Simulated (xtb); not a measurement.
# C2H9BBrN (SMILES C[NH2+][BH-](C)Br) at GFN1-xTB

We compute a geometry optimisation of C2H9BBrN. 

Program for the calculation: xtb 6.7.1.

1 further run of the same task is left out (set aside as unsound or not needed).

## (1) The structure to begin with

The species is C2H9BBrN (14 atoms), meant as a singlet with charge 0. SMILES: `C[NH2+][BH-](C)Br`. All atoms were displaced at random from a relaxed shape. The run starts from this shape.

Bond lengths: C1–N2 1.474 Å, N2–B3 1.585 Å, B3–C4 1.652 Å, B3–Br5 2.020 Å, C1–H6 1.104 Å, C1–H7 1.133 Å, C1–H8 1.070 Å, N2–H9 1.032 Å, N2–H10 1.100 Å, B3–H11 1.173 Å, C4–H12 1.085 Å, C4–H13 1.072 Å, C4–H14 1.080 Å. Some angles: C1–N2–B3 119.0°, N2–B3–C4 109.1°, N2–B3–Br5 106.1°, C4–B3–Br5 112.1°, C1–N2–H9 112.0°, C1–N2–H10 109.2°, B3–N2–H9 105.7°, B3–N2–H10 105.9°, N2–C1–H6 112.8°, N2–C1–H7 110.3°.

## (2) A structure relaxation at GFN1-xTB

Input file .CHRG:

```
0
```

Input file .UHF:

```
0
```

Input file detailed.inp:

```
$opt
   engine=rf
$end
```

Input file geom.xyz:

```xyz
14

C     -0.874710    -0.299560     1.779660
N      0.145640    -0.017000     0.753630
B     -0.294750     0.066710    -0.766200
C      1.054610     0.118100    -1.717460
Br    -1.407110     1.743900    -0.934950
H     -0.458560    -0.320380     2.802210
H     -1.346110    -1.313730     1.597040
H     -1.678110     0.407560     1.769460
H      0.921710    -0.696340     0.782130
H      0.630580     0.944110     0.980120
H     -0.942460    -0.856780    -1.088520
H      0.821820     0.316360    -2.758060
H      1.661360     0.965700    -1.467460
H      1.683340    -0.754410    -1.616060
```

Command:

```console
xtb geom.xyz --gfn1 -o tight --input detailed.inp --parallel 1 | tee run.log
```

The log of the run:

```text
* xtb version 6.7.1
[...]
[WARNING] Please study the warnings concerning your input carefully
-1- prog_main_parseArguments: The use of '--gfn1' is discouraged, please use '--gfn 1' next time
########################################################################
[...]
          :  # basis functions                  44          :
[...]
          :  # electrons                        32          :
[...]
          :  Hamiltonian                  GFN1-xTB          :
[...]
          :  net charge                          0          :
          :  unpaired electrons                  0          :
[...]
   *** convergence criteria satisfied after 9 iterations ***
[...]
   *** GEOMETRY OPTIMIZATION CONVERGED AFTER 12 ITERATIONS ***
[...]
   *** convergence criteria satisfied after 3 iterations ***
[...]
         ::                     SUMMARY                     ::
         :::::::::::::::::::::::::::::::::::::::::::::::::::::
         :: total energy             -17.616110814086 Eh    ::
         :: gradient norm              0.000175032725 Eh/a0 ::
         :: HOMO-LUMO gap              5.566343517109 eV    ::
         ::.................................................::
         :: SCC energy               -17.790268689373 Eh    ::
         :: -> electrostatic           0.026796877691 Eh    ::
         :: repulsion energy           0.179475040774 Eh    ::
         :: dispersion energy         -0.005317165097 Eh    ::
         :: halogen bond corr.        -0.000000000390 Eh    ::
         :: add. restraining           0.000000000000 Eh    ::
         :: total charge               0.000000000000 e     ::
         :::::::::::::::::::::::::::::::::::::::::::::::::::::
[...]
        16        2.0000           -0.3624477              -9.8627 (HOMO)
        17                         -0.1578883              -4.2964 (LUMO)
[...]
     #   Z sym  total        # sym  WBO       # sym  WBO       # sym  WBO
 ---------------------------------------------------------------------------
     1   6 C    3.946 --     6 H    0.990     7 H    0.989     8 H    0.980
                             2 N    0.965
     2   7 N    3.465 --     1 C    0.965     9 H    0.932    10 H    0.931
                             3 B    0.629
     3   5 B    3.492 --     4 C    0.985    11 H    0.947     5 Br   0.893
                             2 N    0.629
     4   6 C    3.967 --    13 H    0.985     3 B    0.985    14 H    0.982
                            12 H    0.981
     5  35 Br   1.025 --     3 B    0.893
     6   1 H    1.003 --     1 C    0.990
     7   1 H    1.007 --     1 C    0.989
     8   1 H    1.040 --     1 C    0.980
     9   1 H    0.968 --     2 N    0.932
[...]
          | TOTAL ENERGY              -17.616110814086 Eh   |
          | GRADIENT NORM               0.000175032725 Eh/α |
          | HOMO-LUMO GAP               5.566343517109 eV   |
           -------------------------------------------------
[...]
```

Standard error:

```text
normal termination of xtb
```

It also wrote xtbopt.xyz:

```text
14
 energy: -17.616110814086 gnorm: 0.000175032725 xtb: 6.7.1
C           -0.86727637296880       -0.28956346287253        1.72899465825134
N            0.21151693913482       -0.04981896786501        0.76437953652252
B           -0.30604638163719        0.04462212148044       -0.81462964384797
C            1.03259243606780        0.16635028002156       -1.68787608744507
Br          -1.41517815808794        1.75339843459217       -0.80352675021629
H           -0.48398663388905       -0.23482384306795        2.74875001051718
H           -1.29373037972100       -1.27366596211897        1.54108085615887
H           -1.62652436482856        0.47685712802798        1.56652325831212
H            0.91283941033614       -0.77745876085273        0.83456262561615
H            0.64307567978791        0.84486786900628        0.96501885018986
H           -0.96751763375193       -0.94176559106318       -0.99875876547068
H            0.78708252846648        0.27772428626328       -2.74423590275272
H            1.63238964230376        1.03171794961945       -1.39756108218016
H            1.65801328878753       -0.72420148117078       -1.58718156365516
```

Wall time 0.46 s (1 thread of Intel Xeon at 2.50GHz (Skylake/Cascade Lake), shared host).

Steps, from the record of the run:

```
step  energy from the first frame kept (eV)
   0                                 0.0000
   1                                -0.3489
   2                                -0.4056
   3                                -0.4182
   4                                -0.4210
   5                                -0.4221
   6                                -0.4226
   7                                -0.4227
   8                                -0.4230
   9                                -0.4231
  10                                -0.4232
  11                                -0.4232
```

After the run. Bond lengths: C1–N2 1.467 Å, N2–B3 1.664 Å, B3–C4 1.603 Å, B3–Br5 2.037 Å, C1–H6 1.091 Å, C1–H7 1.089 Å, C1–H8 1.091 Å, N2–H9 1.013 Å, N2–H10 1.013 Å, B3–H11 1.202 Å, C4–H12 1.090 Å, C4–H13 1.092 Å, C4–H14 1.093 Å. Some angles: C1–N2–B3 113.9°, N2–B3–C4 105.2°, N2–B3–Br5 102.2°, C4–B3–Br5 113.2°, C1–N2–H9 110.3°, C1–N2–H10 109.1°, B3–N2–H9 108.8°, B3–N2–H10 105.7°, N2–C1–H6 110.4°, N2–C1–H7 108.8°.

## (3) Outcome

At GFN1-xTB:

```
               quantity          value
total energy at the end   -17.61611 Eh
          dipole moment         6.57 D
            HOMO energy       -9.86 eV
            LUMO energy       -4.30 eV
          HOMO–LUMO gap        5.57 eV
      dispersion energy  -13.96 kJ/mol
```

**Reading.** At the final geometry: Bond lengths: C1–N2 1.467 Å, N2–B3 1.664 Å, B3–C4 1.603 Å, B3–Br5 2.037 Å, C1–H6 1.091 Å, C1–H7 1.089 Å, C1–H8 1.091 Å, N2–H9 1.013 Å, N2–H10 1.013 Å, B3–H11 1.202 Å, C4–H12 1.090 Å, C4–H13 1.092 Å, C4–H14 1.093 Å. Some angles: C1–N2–B3 113.9°, N2–B3–C4 105.2°, N2–B3–Br5 102.2°, C4–B3–Br5 113.2°, C1–N2–H9 110.3°, C1–N2–H10 109.1°, B3–N2–H9 108.8°, B3–N2–H10 105.7°, N2–C1–H6 110.4°, N2–C1–H7 108.8°. The optimisation took 12 steps and changed the energy by -0.423 eV. Mulliken charges run from -0.27 on N2 to +0.22 on H9.
